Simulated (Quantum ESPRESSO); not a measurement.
# NaCu6 (Pm-3m) in Quantum ESPRESSO: reference runs

Reference runs on NaCu6: the cell as given.

All numbers are computed with Quantum ESPRESSO 7.5; they aren't measurements. Logs are shortened: lines on timing, memory, paths and dates and some standing lists are left out, and cuts for length are marked.

### Step 1. The structure

It takes space group Pm-3m (No. 221, cubic). Conventional cell: a = 4.627 Å, b = 4.627 Å, c = 4.627 Å, α = 90.00°, β = 90.00°, γ = 90.00°. Na (site symmetry m-3m) is surrounded by 24 Cu at 3.41 Å. Cu (site symmetry 4mm) has 5 Cu at 1.92 Å as nearest neighbours.

The cell was built by a generator and needn't be a form met in nature.

### Step 2. Single point, PBE

pw.in

```
&CONTROL
  calculation = 'scf'
  prefix = 'pwscf'
  outdir = './tmp'
  pseudo_dir = './pseudo'
  tprnfor = .true.
  tstress = .true.
  disk_io = 'low'
/
&SYSTEM
  ibrav = 0
  nat = 7
  ntyp = 2
  ecutwfc = 55
  ecutrho = 440
  nbnd = 49
  occupations = 'smearing'
  smearing = 'fd'
  degauss = 0.00367493
/
&ELECTRONS
  conv_thr = 1.4d-09
  electron_maxstep = 120
  mixing_beta = 0.5
/
ATOMIC_SPECIES
Na    22.9898 na_pbe_v1.5.uspp.F.UPF
Cu    63.5460 Cu.paw.z_11.ld1.psl.v1.0.0-low.upf
CELL_PARAMETERS angstrom
   4.6271676800    0.0000000000    0.0000000000
   0.0000000000    4.6271676800    0.0000000000
   0.0000000000    0.0000000000    4.6271676800
ATOMIC_POSITIONS crystal
Na     0.0000000000    0.0000000000    0.0000000000
Cu     0.2070000000    0.5000000000    0.5000000000
Cu     0.5000000000    0.2070000000    0.5000000000
Cu     0.7930000000    0.5000000000    0.5000000000
Cu     0.5000000000    0.7930000000    0.5000000000
Cu     0.5000000000    0.5000000000    0.2070000000
Cu     0.5000000000    0.5000000000    0.7930000000
K_POINTS automatic
6 6 6 0 0 0
```

pp_density.in

```
&INPUTPP
  prefix = 'pwscf'
  outdir = './tmp'
  filplot = 'density.dat'
  plot_num = 0
/
&PLOT
  nfile = 1
  filepp(1) = 'density.dat'
  iflag = 3
  output_format = 6
  fileout = 'density.cube'
/
```

pp_potential.in

```
&INPUTPP
  prefix = 'pwscf'
  outdir = './tmp'
  filplot = 'potential.dat'
  plot_num = 11
/
&PLOT
  nfile = 1
  filepp(1) = 'potential.dat'
  iflag = 3
  output_format = 6
  fileout = 'potential.cube'
/
```

Potentials or basis: SSSP 1.3 efficiency PBE.

Launch:

```console
$ OMP_NUM_THREADS=1 pw.x -in pw.in > pw.out
$ OMP_NUM_THREADS=1 pp.x -in pp_density.in > pp_density.out
$ OMP_NUM_THREADS=1 pp.x -in pp_potential.in > pp_potential.out
```

pw.out:

```text
This program is part of the open-source Quantum ESPRESSO suite
     for quantum simulation of materials; please cite
         "P. Giannozzi et al., J. Phys.:Condens. Matter 21 395502 (2009);
         "P. Giannozzi et al., J. Phys.:Condens. Matter 29 465901 (2017);
         "P. Giannozzi et al., J. Chem. Phys. 152 154105 (2020);
     in publications or presentations arising from this work. More details at

     file Cu.paw.z_11.ld1.psl.v1.0.0-low.upf: wavefunction(s)  4S 3D renormalized
     Message from routine setup:
     using ibrav=0 with symmetry is DISCOURAGED, use correct ibrav instead

     G-vector sticks info
     --------------------
     sticks:   dense  smooth     PW     G-vecs:    dense   smooth      PW
     Sum        2693    1353    401               104295    37073    5887

     Using Slab Decomposition

     bravais-lattice index     =            0
     lattice parameter (alat)  =       8.7441  a.u.
     unit-cell volume          =     668.5630 (a.u.)^3
     number of atoms/cell      =            7
     number of atomic types    =            2
     number of electrons       =        75.00
     number of Kohn-Sham states=           49
     kinetic-energy cutoff     =      55.0000  Ry
     charge density cutoff     =     440.0000  Ry
     scf convergence threshold =      1.4E-09
     mixing beta               =       0.5000
     number of iterations used =            8  plain     mixing
     Exchange-correlation= SLA  PW   PBX  PBC
                           (   1   4   3   4   0   0   0)

     celldm(1)=   8.744080  celldm(2)=   0.000000  celldm(3)=   0.000000
     celldm(4)=   0.000000  celldm(5)=   0.000000  celldm(6)=   0.000000

     crystal axes: (cart. coord. in units of alat)
               a(1) = (   1.000000   0.000000   0.000000 )
               a(2) = (   0.000000   1.000000   0.000000 )
               a(3) = (   0.000000   0.000000   1.000000 )

     reciprocal axes: (cart. coord. in units 2 pi/alat)
               b(1) = (  1.000000  0.000000  0.000000 )
               b(2) = (  0.000000  1.000000  0.000000 )
               b(3) = (  0.000000  0.000000  1.000000 )

     PseudoPot. # 1 for Na read from file:
     na_pbe_v1.5.uspp.F.UPF
     Pseudo is Ultrasoft, Zval =  9.0
     Generated by new atomic code, or converted to UPF format
     Using radial grid of  819 points,  5 beta functions with:
                l(1) =   0
                l(2) =   0
                l(3) =   1
                l(4) =   1
                l(5) =   2
     Q(r) pseudized with  8 coefficients,  rinner =    1.250   1.250   1.250
                                                       1.250   1.250

     PseudoPot. # 2 for Cu read from file:
     Cu.paw.z_11.ld1.psl.v1.0.0-low.upf
     Pseudo is Projector augmented-wave + core cor, Zval = 11.0
     Generated using &quot;atomic&quot; code by A. Dal Corso  v.6.3MaX
     Shape of augmentation charge: PSQ
     Using radial grid of 1199 points,  6 beta functions with:
                l(1) =   0
                l(2) =   0
                l(3) =   1
                l(4) =   1
                l(5) =   2
                l(6) =   2
     Q(r) pseudized with 0 coefficients

     atomic species   valence    mass     pseudopotential
     Na                9.00    22.98980     Na( 1.00)
     Cu               11.00    63.54600     Cu( 1.00)

     48 Sym. Ops., with inversion, found

   Cartesian axes

     site n.     atom                  positions (alat units)
         1        Na     tau(   1) = (   0.0000000   0.0000000   0.0000000  )
         2        Cu     tau(   2) = (   0.2070000   0.5000000   0.5000000  )
         3        Cu     tau(   3) = (   0.5000000   0.2070000   0.5000000  )
         4        Cu     tau(   4) = (   0.7930000   0.5000000   0.5000000  )
         5        Cu     tau(   5) = (   0.5000000   0.7930000   0.5000000  )
         6        Cu     tau(   6) = (   0.5000000   0.5000000   0.2070000  )
         7        Cu     tau(   7) = (   0.5000000   0.5000000   0.7930000  )

     number of k points=    20  Fermi-Dirac smearing, width (Ry)=  0.0037
                       cart. coord. in units 2pi/alat
        k(    1) = (   0.0000000   0.0000000   0.0000000), wk =   0.0092593
        k(    2) = (   0.0000000   0.0000000   0.1666667), wk =   0.0555556
        k(    3) = (   0.0000000   0.0000000   0.3333333), wk =   0.0555556
        k(    4) = (   0.0000000   0.0000000  -0.5000000), wk =   0.0277778
        k(    5) = (   0.0000000   0.1666667   0.1666667), wk =   0.1111111
        k(    6) = (   0.0000000   0.1666667   0.3333333), wk =   0.2222222
[... 12 lines left out ...]
        k(   19) = (   0.3333333  -0.5000000  -0.5000000), wk =   0.0555556
        k(   20) = (  -0.5000000  -0.5000000  -0.5000000), wk =   0.0092593

     Dense  grid:   104295 G-vectors     FFT dimensions: (  60,  60,  60)

     Smooth grid:    37073 G-vectors     FFT dimensions: (  45,  45,  45)

     Initial potential from superposition of free atoms

     starting charge      74.9923, renormalised to      75.0000
     Starting wfcs are   59 randomized atomic wfcs

     Self-consistent Calculation

     iteration #  1     ecut=    55.00 Ry     beta= 0.50
     Davidson diagonalization with overlap
     ethr =  1.00E-02,  avg # of iterations =  6.8

     Threshold (ethr) on eigenvalues was too large:
     Diagonalizing with lowered threshold

     Davidson diagonalization with overlap
     ethr =  2.49E-04,  avg # of iterations =  4.5

     total energy              =   -1372.27232621 Ry
     estimated scf accuracy    <       0.20554952 Ry

     iteration #  2     ecut=    55.00 Ry     beta= 0.50
     Davidson diagonalization with overlap
     ethr =  2.74E-04,  avg # of iterations =  3.0
[... 43 lines left out ...]
     total energy              =   -1372.31431231 Ry
     estimated scf accuracy    <       0.00000003 Ry

     iteration #  9     ecut=    55.00 Ry     beta= 0.50
     Davidson diagonalization with overlap
     ethr =  3.73E-11,  avg # of iterations =  2.0

     End of self-consistent calculation

          k = 0.0000 0.0000 0.0000 (  4625 PWs)   bands (ev):

   -42.3575 -14.2767 -14.2767 -14.2767  -1.1920   2.2347   2.9237   2.9237
     2.9237   3.5959   3.5959   3.5959   4.0489   4.1814   4.1814   4.9359
     4.9359   4.9359   5.2826   5.2826   6.2179   6.2179   6.2179   6.4170
     6.4170   6.4170   6.5957   6.5957   6.5957   7.4719   7.4719   8.1907
     8.8405   8.8405   8.8405   9.7732   9.7732   9.7732  10.2216  10.7623
    10.7623  16.4456  16.4456  16.4456  16.9625  17.9738  17.9738  17.9739
    18.8507
[... 73 lines left out ...]
   -42.3575 -14.2787 -14.2781 -14.2765  -0.2336   2.4784   2.7634   2.8543
     3.1617   3.1944   3.4871   3.7273   3.7714   4.5128   4.7021   4.7209
     4.9503   4.9663   5.1681   5.3988   5.4378   5.7856   5.9717   6.1210
     6.2765   6.4865   6.5819   6.5943   7.1461   7.3700   7.6781   7.7272
     7.8364   7.9050   8.3906   8.4704   8.5991   9.9629  11.3208  12.3344
    13.0122  14.5322  15.1264  15.2437  17.2129  17.4342  17.5144  18.0042
    19.4927

          k = 0.0000-0.5000-0.5000 (  4636 PWs)   bands (ev):

   -42.3575 -14.2786 -14.2786 -14.2764  -0.0504   2.5738   2.5738   2.7232
     3.1758   3.1758   3.6820   3.7111   3.7952   4.5765   4.7599   4.7599
     4.8333   5.0266   5.0266   5.4448   5.4877   5.7713   5.7713   6.2258
     6.2258   6.4516   6.5601   6.5787   7.0925   7.3485   7.8433   7.8433
     7.9322   7.9322   8.2934   8.3795   8.4324   9.1762  11.4127  13.1114
    13.1114  13.4494  15.4455  15.4455  16.8098  17.0782  18.3427  18.3427
    21.6834

          k = 0.1667 0.1667 0.1667 (  4614 PWs)   bands (ev):
[... 41 lines left out ...]
   -42.3575 -14.2786 -14.2780 -14.2769  -0.0884   2.5093   2.7905   2.8587
     3.0876   3.1224   3.4302   3.6662   3.8362   4.5685   4.7079   4.7496
     4.9755   5.0193   5.1943   5.3900   5.5240   5.7189   5.8299   6.1309
     6.2183   6.3742   6.4912   7.1421   7.1995   7.3153   7.5840   7.6285
     7.9007   7.9784   8.3740   8.4645   8.6210   9.9959  10.0514  11.7890
    12.4202  14.8134  15.5758  16.3286  16.6437  18.1252  18.3083  19.3749
    19.9198

          k = 0.1667-0.5000-0.5000 (  4576 PWs)   bands (ev):

   -42.3575 -14.2785 -14.2785 -14.2769   0.1047   2.6041   2.6041   2.7295
     3.1006   3.1006   3.5185   3.6197   3.9708   4.6289   4.7822   4.7822
     4.8343   5.0733   5.0733   5.4337   5.5736   5.7285   5.8610   5.8610
     6.2914   6.2914   6.5796   7.0910   7.2153   7.2928   7.7062   7.7062
     8.0334   8.0334   8.2492   8.3985   8.4552   9.2712  10.2122  11.9249
    11.9249  15.0662  15.1138  16.8598  16.8598  18.7067  18.7067  19.1394
    21.8634

          k = 0.3333 0.3333 0.3333 (  4608 PWs)   bands (ev):
[... 11 lines left out ...]
   -42.3575 -14.2785 -14.2779 -14.2779   0.2616   2.5907   2.8007   2.8335
     2.9721   2.9729   3.2328   3.5586   4.0737   4.7015   4.7314   4.8031
     4.9901   5.1060   5.2230   5.2384   5.2810   5.7683   5.8834   6.0249
     6.4542   6.5036   6.5165   7.1257   7.2023   7.5767   7.5851   7.5890
     7.9921   8.0717   8.2923   8.4838   8.6132   8.9388  10.2130  10.3244
    11.0901  14.3143  16.9846  17.2224  18.0579  19.6376  20.1370  20.1805
    21.4739

          k = 0.3333-0.5000-0.5000 (  4616 PWs)   bands (ev):

   -42.3575 -14.2784 -14.2784 -14.2779   0.4869   2.6802   2.6802   2.7430
     2.9523   2.9523   3.1303   3.5096   4.2596   4.7645   4.8284   4.8284
     4.8374   5.1347   5.1484   5.1484   5.2946   5.8357   5.9592   5.9592
     6.4965   6.4965   6.5813   7.0881   7.1649   7.6956   7.6956   7.6969
     8.1128   8.1128   8.1937   8.4062   8.4977   8.9241   9.4931  10.4059
    10.4059  13.8086  17.5062  18.4751  18.4751  20.2616  20.2616  21.4909
    22.3841

          k =-0.5000-0.5000-0.5000 (  4632 PWs)   bands (ev):

   -42.3575 -14.2783 -14.2783 -14.2783   0.7436   2.7504   2.7504   2.7504
     2.8526   2.8526   2.8526   3.4598   4.4635   4.8520   4.8520   4.8520
     4.8727   4.8727   5.1846   5.1846   5.1846   5.9773   5.9773   5.9773
     6.5822   6.5822   6.5822   7.0866   7.0866   7.8836   7.8836   7.8836
     8.1717   8.1717   8.1717   8.4076   8.4076   8.5155   9.6286   9.6286
     9.6286  13.3010  19.0068  19.0068  19.0068  22.2266  22.2266  22.2266
    22.7227

     the Fermi energy is     9.9382 ev

!    total energy              =   -1372.31431232 Ry
     estimated scf accuracy    <          2.9E-10 Ry
     smearing contrib. (-TS)   =      -0.00138305 Ry
     internal energy E=F+TS    =   -1372.31292927 Ry

     The total energy is F=E-TS. E is the sum of the following terms:
     one-electron contribution =    -527.82984022 Ry
     hartree contribution      =     358.29628270 Ry
     xc contribution           =    -284.07572878 Ry
     ewald contribution        =    -379.33280126 Ry
     one-center paw contrib.   =    -539.37084171 Ry

     convergence has been achieved in   9 iterations

     Forces acting on atoms (cartesian axes, Ry/au):

     atom    1 type  1   force =     0.00000000    0.00000000    0.00000000
     atom    2 type  2   force =    -0.52850041    0.00000000    0.00000000
     atom    3 type  2   force =     0.00000000   -0.52850041    0.00000000
     atom    4 type  2   force =     0.52850041    0.00000000    0.00000000
     atom    5 type  2   force =     0.00000000    0.52850041    0.00000000
     atom    6 type  2   force =     0.00000000    0.00000000   -0.52850041
     atom    7 type  2   force =     0.00000000    0.00000000    0.52850041

     Total force =     1.294556     Total SCF correction =     0.000008

     Computing stress (Cartesian axis) and pressure

          total   stress  (Ry/bohr**3)                   (kbar)     P=     1100.09
   0.00747827   0.00000000   0.00000000         1100.09        0.00        0.00
   0.00000000   0.00747827   0.00000000            0.00     1100.09        0.00
   0.00000000   0.00000000   0.00747827            0.00        0.00     1100.09

=------------------------------------------------------------------------------=
   JOB DONE.
=------------------------------------------------------------------------------=
```

Run time: 2.5 min. Hardware: 1 thread of Intel Xeon Platinum 8488C (Sapphire Rapids), shared host; peak memory 0.48 GiB.

Results:

```
Free energy            : -18671.2874 eV
Pressure               : 110.0 GPa
Largest force          : 13.588 eV/Å
Band gap on the k mesh : none (metal or under the smearing width)
```

Forces on the atoms (eV/Å):
```
Na    0.000   0.000   0.000
Cu  -13.588   0.000   0.000
Cu    0.000 -13.588   0.000
Cu   13.588   0.000   0.000
Cu    0.000  13.588   0.000
Cu    0.000   0.000 -13.588
Cu    0.000   0.000  13.588
```

Caveat: the pressure on the cell as given is tens of GPa; forces of over 1 eV/Å show positions far from the minimum, so gaps and moduli don't describe the material at rest.
